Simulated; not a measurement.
# FePb: a scan of the volume, part 3 of 3

Aim, for FePb: follow energy and moments against volume.

DFT PBE, scalar-relativistic, plane waves, PAW.

**8. V/V0 = 1.1, start: ferromagnetic**

The input, input.yaml:

```yaml
crystal:
  lattice:
    - [3.5083504071, 0.0, 0.0]
    - [0.0, 3.5083504071, 0.0]
    - [0.0, 0.0, 3.5083504071]
  atoms:
    - { symbol: Fe, position: [0.0, 0.0, 0.0], spin: 3.0 }
    - { symbol: Pb, position: [0.5, 0.5, 0.5] }
basis:
  ecutwfc: 420
kpoints:
  mp_grid: { grid: [12, 12, 12] }
hamiltonian:
  xc: pbe
scf:
  occupations: { method: gaussian, width: 0.1 }
  lower_state_search: "off"
output:
  forces: true
  stress: true
  eigenvalues: true
  populations: true
  write_density: true
  write_potential: true
  elf: true
  volumetric_format: npy
magnetization:
  spin_polarized: true
```

Started as:

```sh
dft run input.yaml --threads 1 --pin off --max-ram 2560MiB --backend cpu --events-out ev --progress --plain --runs-dir out
```

Output (excerpt; [...] marks lines left out):

```text
[...]
SCF converged after 11 iterations
Magnetization: 2.7829 μB (16.3915 up, 13.6085 down)
Absolute magnetization: 3.1175 μB (∫|ρ↑−ρ↓|, with the PAW one-centre terms)
Spin contamination: 0.1538 ħ² per cell (⟨S²⟩ above its minimum at these occupations)
Per-site moments (μB) at R_I (Å): [(2.9289026562617484, 1.253307238394507), (-0.049298228295495884, 1.253307238394507)]
Free energy (F): -16385.428240 eV
[...]
--- Stress (GPa, compression-positive) ---
       -4.760058       0.000000       0.000000
       -0.000000      -4.760058       0.000000
        0.000000       0.000000      -4.760058
  P = ⅓ Tr σ = -4.7601 GPa (-47.601 kbar)
--- Band table (eV; the first three rows and the last of 168) ---
[... band rows left out ...]
[...]
--- Löwdin populations: 2 sites ---
  site symbol       q [e]    m [muB]
     0     Fe     15.3754     2.9235
     1     Pb     14.4548    -0.1172
  spilling = 0.005662 (of n_electrons = 30.000000)
```

It took 9.2 s on 1 thread of Arm Neoverse V2, shared host; peak memory 0.4 GiB.

Site by site:

| atom | moment in the atom's sphere (μB) | Löwdin electrons |
| --- | --- | --- |
| Fe1 | 2.93 | 15.38 |
| Pb2 | -0.05 | 14.45 |

The Löwdin counts miss 0.17 of the 30 electrons, which the atomic orbitals do not span, so they are no charges.

Density in a lattice plane of the grid's cell (edges 3.51 and 3.51 Å, at 0.000 of the third edge), which holds Fe.

Ten even steps from '0' (0.11 e/Å³) to '9' (35.81 e/Å³):
```
764210000000000000001246
432100000000000000000123
211000000000000000000011
000000000000000000000000
000000000000000000000000
000000000000000000000000
000000000000000000000000
000000000000000000000000
000000000000000000000000
000000000000000000000000
000000000000000000000000
000000000000000000000000
000000000000000000000000
000000000000000000000000
000000000000000000000000
000000000000000000000000
211000000000000000000011
432100000000000000000123
764210000000000000001246
985310000000000000001358
```
Columns run along the first of these edges and rows up along the second, over one cell in 24 and 20 even steps from the bottom left corner. Atoms in the plane (fractional): Fe at (0.00, 0.00).

ELF in the same plane.

Ten even steps from '0' (0.14) to '9' (0.89):
```
987642000011211000024678
776421000011111000012467
554210000111111100001245
322100000111111100000122
110000000111111100000001
000000001110001110000000
000000010000000001000000
111111110000000001111111
111111110000000001111111
221111110000000001111112
111111110000000001111111
111111110000000001111111
000000010000000001000000
000000001110001110000000
110000000111111100000001
322100000111111100000122
554210000111111100001245
776421000011111000012467
987642000011211000024678
998642100011211000124689
```
Columns run along the first of these edges and rows up along the second, over one cell in 24 and 20 even steps from the bottom left corner. Atoms in the plane (fractional): Fe at (0.00, 0.00).

Both are smooth fields of the valence electrons: close to the nuclei they are not physical.

Spin density (up less down) in a lattice plane of the grid's cell (edges 3.51 and 3.51 Å, at 0.000 of the third edge), which holds Fe.

Values in e/Å³, 12 rows by 12 columns:
```
 3.90  2.28  0.58  0.13  0.02  0.00 -0.01  0.00  0.02  0.13  0.58  2.28
 0.82  0.58  0.21  0.07  0.01  0.00 -0.01  0.00  0.01  0.07  0.21  0.58
 0.16  0.13  0.07  0.03  0.00  0.00 -0.01  0.00  0.00  0.03  0.07  0.13
 0.03  0.02  0.01  0.00  0.00 -0.01 -0.01 -0.01  0.00  0.00  0.01  0.02
 0.00  0.00  0.00  0.00 -0.01 -0.01 -0.01 -0.01 -0.01  0.00  0.00  0.00
-0.01 -0.01 -0.01 -0.01 -0.01 -0.01 -0.01 -0.01 -0.01 -0.01 -0.01 -0.01
 0.00  0.00  0.00  0.00 -0.01 -0.01 -0.01 -0.01 -0.01  0.00  0.00  0.00
 0.03  0.02  0.01  0.00  0.00 -0.01 -0.01 -0.01  0.00  0.00  0.01  0.02
 0.16  0.13  0.07  0.03  0.00  0.00 -0.01  0.00  0.00  0.03  0.07  0.13
 0.82  0.58  0.21  0.07  0.01  0.00 -0.01  0.00  0.01  0.07  0.21  0.58
 3.90  2.28  0.58  0.13  0.02  0.00 -0.01  0.00  0.02  0.13  0.58  2.28
 7.20  3.90  0.82  0.16  0.03  0.00 -0.01  0.00  0.03  0.16  0.82  3.90
```
Columns run along the first of these edges and rows up along the second, over one cell in 12 and 12 even steps from the bottom left corner. Atoms in the plane (fractional): Fe at (0.00, 0.00).

This run gives -8192.7111 eV/atom at zero smearing, pressure -4.76 GPa and no gap on the mesh. Site moments in spheres: Fe +2.93 μB; cell moment 2.78 μB.

**9. V/V0 = 1.18, start: ferromagnetic**

input.yaml: that of step 8 with these lines changed.

```diff
@@ -2,5 +2,5 @@
   lattice:
-    - [3.5083504071, 0.0, 0.0]
-    - [0.0, 3.5083504071, 0.0]
-    - [0.0, 0.0, 3.5083504071]
+    - [3.5914189571, 0.0, 0.0]
+    - [0.0, 3.5914189571, 0.0]
+    - [0.0, 0.0, 3.5914189571]
   atoms:
@@ -22,6 +22,2 @@
   populations: true
-  write_density: true
-  write_potential: true
-  elf: true
-  volumetric_format: npy
 magnetization:
```

Started as:

```sh
dft run input.yaml --threads 1 --pin off --max-ram 2560MiB --backend cpu --events-out ev --progress --plain --runs-dir out
```

Output:

```text
Warning: RAYON_NUM_THREADS=1 ignored (pool sized by the plan → 1); use --threads N
[... 9 set-up lines as earlier in the session ...]
Crystal: 2 atoms, lattice volume = 46.323 Å³
Basis set: ecut = 420 eV, 925 PW (Γ), exchange–correlation on 50×50×50 points (8 copies of the dense FFT grid, shifted against one another)
Bands: 21, of which v1, the nominal top of the filled ones, is band 15 counted from 1 (14 counted from 0)
[... 1 set-up line as earlier in the session ...]
Space group: Pm-3m (ITA 221), of the structure as read, at distance tolerance 3.6e-5 Å
Magnetic group: BNS 221.92 (UNI 1594), of the structure as read, at distance tolerance 3.6e-5 Å
k-points: 84 of 1728
[... 6 set-up lines as earlier in the session ...]
Starting moments: Σ|m| = 3 μB on 1 of 2 sites
[... 2 set-up lines as earlier in the session ...]
SCF iter   1: F=—  HF=-16386.089135 eV  |F-HF|=—  |Δ(HF+E_count)|=         —  Δρ=8.74e-2 (↑3.69e-2 ↓8.74e-2)  dr2=8.04e0  dr2_m=3.13e-1  M=2.193 μB ∫|m|=2.424 μB  β_m=0.30  ethr=3.10e-3  ⟨swp⟩=5.3  Hψ=14530  notcnv=0
preconditioner: auto → Kerker (q_TF=auto, 2.538 Å⁻¹)  [metal: Δε(μ)=0.005 eV  Ē_g=12.987 eV  σ=0.100 eV  W_gap=0.03  n_scr=18 (ndim 8)  ℏωp=25.6 eV  f_vac=0.000  D(μ)=5.32/eV (n_scr^D=80)]
spin=Collinear: Kerker preconditioning applied to the charge; magnetization (m = ρ↑ − ρ↓) channel mixes plain (no charge-response kernel on spin).
SCF iter   2: F=—  HF=-16385.524239 eV  |F-HF|=—  |Δ(HF+E_count)|=   5.65e-1  Δρ=4.96e-2 (↑2.49e-2 ↓4.96e-2)  dr2=1.61e0  dr2_m=8.05e-2  M=3.002 μB ∫|m|=3.295 μB  β_m=0.30  ethr=3.10e-3  ⟨swp⟩=3.0  Hψ=8752  notcnv=0  defer=182
Mixer restart at iter 2: flushing history
spin-set hold released at iteration 2 (the charge has settled, or the pull on large starting moments outlasts its swing): the magnetisation degrees of freedom join the quasi-Newton model from the next iteration; the mixer history was flushed
SCF iter   3: F=—  HF=-16385.346306 eV  |F-HF|=—  |Δ(HF+E_count)|=   1.78e-1  Δρ=1.45e-2 (↑9.89e-3 ↓1.45e-2)  dr2=4.08e-1  dr2_m=5.01e-3  M=2.723 μB ∫|m|=3.002 μB  β_m=0.27  ethr=3.10e-3  ⟨swp⟩=2.2  Hψ=6545  notcnv=0  defer=180
SCF iter   4: F=—  HF=-16385.307798 eV  |F-HF|=—  |Δ(HF+E_count)|=   3.85e-2  Δρ=9.06e-3 (↑4.79e-3 ↓9.06e-3)  dr2=4.84e-2  dr2_m=8.14e-3  M=2.827 μB ∫|m|=3.126 μB  β_m=0.50  ethr=1.36e-3  ⟨swp⟩=2.0  Hψ=4804  notcnv=0  defer=192
SCF iter   5: F=—  HF=-16385.309266 eV  |F-HF|=—  |Δ(HF+E_count)|=   1.47e-3  Δρ=8.05e-3 (↑1.53e-3 ↓8.05e-3)  dr2=2.84e-2  dr2_m=5.46e-3  M=2.876 μB ∫|m|=3.231 μB  β_m=0.69  ethr=1.61e-4  ⟨swp⟩=2.5  Hψ=6189  notcnv=0  defer=193
SCF iter   6: F=—  HF=-16385.307900 eV  |F-HF|=—  |Δ(HF+E_count)|=   1.37e-3  Δρ=1.76e-3 (↑3.47e-4 ↓1.76e-3)  dr2=1.41e-3  dr2_m=3.59e-4  M=2.866 μB ∫|m|=3.237 μB  β_m=0.72  ethr=9.48e-5  ⟨swp⟩=2.0  Hψ=4408  notcnv=0  defer=191
SCF iter   7: F=—  HF=-16385.307942 eV  |F-HF|=—  |Δ(HF+E_count)|=   4.18e-5  Δρ=6.11e-4 (↑4.42e-4 ↓6.11e-4)  dr2=3.37e-4  dr2_m=9.05e-6  M=2.861 μB ∫|m|=3.233 μB  β_m=0.86  ethr=4.71e-6  ⟨swp⟩=2.0  Hψ=4152  notcnv=0  defer=190
SCF iter   8: F=—  HF=-16385.307961 eV  |F-HF|=—  |Δ(HF+E_count)|=   1.88e-5  Δρ=8.39e-5 (↑4.85e-5 ↓8.39e-5)  dr2=3.46e-6  dr2_m=6.68e-7  M=2.864 μB ∫|m|=3.237 μB  β_m=0.88  ethr=1.12e-6  ⟨swp⟩=1.2  Hψ=3550  notcnv=0  defer=187
SCF iter   9: F=—  HF=-16385.307965 eV  |F-HF|=—  |Δ(HF+E_count)|=   4.02e-6  Δρ=3.85e-5 (↑3.11e-5 ↓3.85e-5)  dr2=2.09e-6  dr2_m=4.84e-8  M=2.865 μB ∫|m|=3.238 μB  β_m=0.94  ethr=1.15e-8  ⟨swp⟩=2.0  Hψ=5872  notcnv=0  defer=187
iter 10 did not close the SCF: its close was put off for a magnetic moment that had not settled (scf_convergence_deferred on its scf_iter line)
SCF iter  10: F=-16385.307965 eV  HF=-16385.307965 eV  |F-HF|=2.40e-8  |Δ(HF+E_count)|=   5.02e-8  Δρ=1.76e-5 (↑5.41e-6 ↓1.76e-5)  dr2=6.34e-8  dr2_m=4.87e-8  M=2.865 μB ∫|m|=3.238 μB  β_m=0.97  ethr=3.33e-10  ⟨swp⟩=8.1  Hψ=15193  notcnv=0
iter 11 met the thresholds in force, and the SCF goes on: an eigenvalue changes by 0.64 meV, over its tolerance of 0.50 meV (output.eigenvalues, Limitations)
SCF iter  11: F=-16385.307965 eV  HF=-16385.307965 eV  |F-HF|=8.95e-9  |Δ(HF+E_count)|=   1.83e-8  Δρ=5.24e-6 (↑8.42e-7 ↓5.24e-6)  dr2=1.08e-8  dr2_m=3.30e-9  M=2.865 μB ∫|m|=3.237 μB  β_m=0.98  ethr=2.11e-10  ⟨swp⟩=2.1  Hψ=10308  notcnv=0
SCF iter  12: F=-16385.307965 eV  HF=-16385.307965 eV  |F-HF|=2.91e-10  |Δ(HF+E_count)|=  5.09e-11  Δρ=8.75e-7 (↑2.23e-7 ↓8.75e-7)  dr2=4.22e-10  dr2_m=1.03e-10  M=2.865 μB ∫|m|=3.238 μB  ethr=3.58e-11  ⟨swp⟩=1.9  Hψ=9211  notcnv=0
SCF 1 converged in 12 iterations: F = -16385.307965 eV  dr2 = 4.22e-10
SCF converged after 12 iterations
an eigenvalue changed by more than its tolerance at an iteration that met the thresholds in force, so the SCF went on 1 time: the last check found none over its tolerance
Magnetization: 2.8649 μB (16.4324 up, 13.5676 down)
Absolute magnetization: 3.2327 μB (∫|ρ↑−ρ↓|, with the PAW one-centre terms)
Spin contamination: 0.1700 ħ² per cell (⟨S²⟩ above its minimum at these occupations)
Per-site moments (μB) at R_I (Å): [(3.0310648265668756, 1.2829822716486663), (-0.06126936735409205, 1.2829822716486663)]
Free energy (F): -16385.307965 eV
Harris-Foulkes:  -16385.307965 eV  (|F-HF|=2.91e-10)
Internal energy: -16385.294900 eV  (E = F + TS)
E sigma→0 (E₀):  -16385.301432 eV
Entropy (-TS):   -0.013065 eV (-6.533 meV/atom)
Fermi energy:    11.513569 eV
--- Per-component energies (eV) ---
  E_band       = -352.713912
  E_kinetic    = 632.460574
  E_local      = -3743.980225  (includes V_loc(G=0)·N_el)
  E_nonlocal   = 578.558457
  E_hartree    = 1552.016472
  E_xc         = -333.746081
  E_vxc        = -277.811837  (∫ρ·V_xc dr)
  E_paw        = -11779.389394  (= ΣΔE_a)
  E_vpaw       = -645.973975  (= ΣTr[D̂ρ^β])
  E_aug_tail   = 0.001028  (compensation charges beyond the density's cutoff)
  E_ewald      = -3291.215731
  E_smearing   = -0.013065  (= −TS)
  E_closure    = -0.000000  (closes the sum)
  Σ components = -16385.307965   (vs F -16385.307965, Δ=0.00e0)
--- Forces (eV/Å), atoms counted from 1 ---
  atom   1  Fe    -0.00000000    -0.00000000    -0.00000000
  atom   2  Pb     0.00000000     0.00000000     0.00000000
  max |Σ_I F_I| component: 3.16e-29 eV/Å
--- Stress (GPa, compression-positive) ---
       -7.331796       0.000000       0.000000
        0.000000      -7.331796       0.000000
        0.000000       0.000000      -7.331796
  P = ⅓ Tr σ = -7.3318 GPa (-73.318 kbar)
--- Band table (eV; the first three rows and the last of 168) ---
  k-point 0 ↑: bands = ["-77.2167", "-43.2843", "-43.2843", "-43.2843", "-5.2518", "-5.2518", "-5.0389", "-5.0389", "-5.0389", "0.7772", "8.6231", "8.6231", "9.0565", "9.0565", "9.0565", "13.6163", "13.6163", "13.6163", "14.1101", "18.8778", "18.8778"]
  k-point 1 ↑: bands = ["-77.2167", "-43.2845", "-43.2843", "-43.2843", "-5.2507", "-5.2387", "-5.0433", "-5.0433", "-5.0383", "0.8551", "8.6193", "8.6252", "9.0262", "9.0262", "9.0553", "12.4135", "13.7477", "13.7477", "14.9925", "18.9208", "19.4074"]
  k-point 2 ↑: bands = ["-77.2167", "-43.2851", "-43.2843", "-43.2843", "-5.2479", "-5.2032", "-5.0554", "-5.0554", "-5.0366", "1.0859", "8.5598", "8.6310", "8.9479", "8.9479", "9.0520", "10.9984", "14.1261", "14.1261", "15.6522", "19.0515", "20.8424"]
  k-point 83 ↓: bands = ["-73.9404", "-40.0790", "-40.0790", "-40.0790", "-5.1988", "-5.1988", "-5.1988", "-4.9335", "-4.9335", "5.6030", "9.1654", "9.1654", "9.1654", "12.1297", "12.1297", "13.9802", "13.9802", "13.9802", "14.1798", "14.1798", "14.1798"]
--- Löwdin populations: 2 sites ---
  site symbol       q [e]    m [muB]
     0     Fe     15.3523     3.0278
     1     Pb     14.4822    -0.1387
  spilling = 0.005517 (of n_electrons = 30.000000)
```

It took 14 s on 1 thread of Arm Neoverse V2, shared host; peak memory 0.41 GiB.

Result: -8192.6507 eV/atom at zero smearing, pressure -7.33 GPa and no gap on the mesh. Site moments in spheres: Fe +3.03, Pb -0.06 μB; cell moment 2.86 μB.

**10. The sweep of the volume side by side**

The cell is scaled evenly at fixed fractional positions; V0 is the volume of the base cell. Start: ferromagnetic. The moments by site are integrated in spheres around the atoms, sized by the neighbour distance.

| V/V0 | energy above the lowest (meV/atom) | pressure (GPa) | cell moment (μB) | site moments (μB) |
| --- | --- | --- | --- | --- |
| 0.80 | 222 | 20.3 | 1.61 | Fe +1.73 |
| 0.86 | 101 | 12.0 | 2.02 | Fe +2.17, Pb -0.05 |
| 0.92 | 32.2 | 6.8 | 2.40 | Fe +2.53 |
| 0.96 | 7.33 | 3.2 | 2.51 | Fe +2.64 |
| 1.00 | 0.00 | 0.0 | 2.57 | Fe +2.71 |
| 1.04 | 6.15 | -2.2 | 2.67 | Fe +2.81 |
| 1.10 | 31.9 | -4.8 | 2.78 | Fe +2.93 |
| 1.18 | 92.3 | -7.3 | 2.86 | Fe +3.03, Pb -0.06 |

**11. Summary of results**

What follows sums up all 3 parts.

| quantity | value |
| --- | --- |
| lowest point, start “ferromagnetic” | V/V0 = 1.00 |

For the start “ferromagnetic” the lowest point lies at V/V0 = 1.00. The pressure passes through zero near V/V0 = 1.000, about 19.62 Å³/atom. The largest site moment goes from 1.73 μB at the smallest volume to 3.03 μB at the largest, growing as the bands narrow. Spin-orbit coupling is left out for Pb.
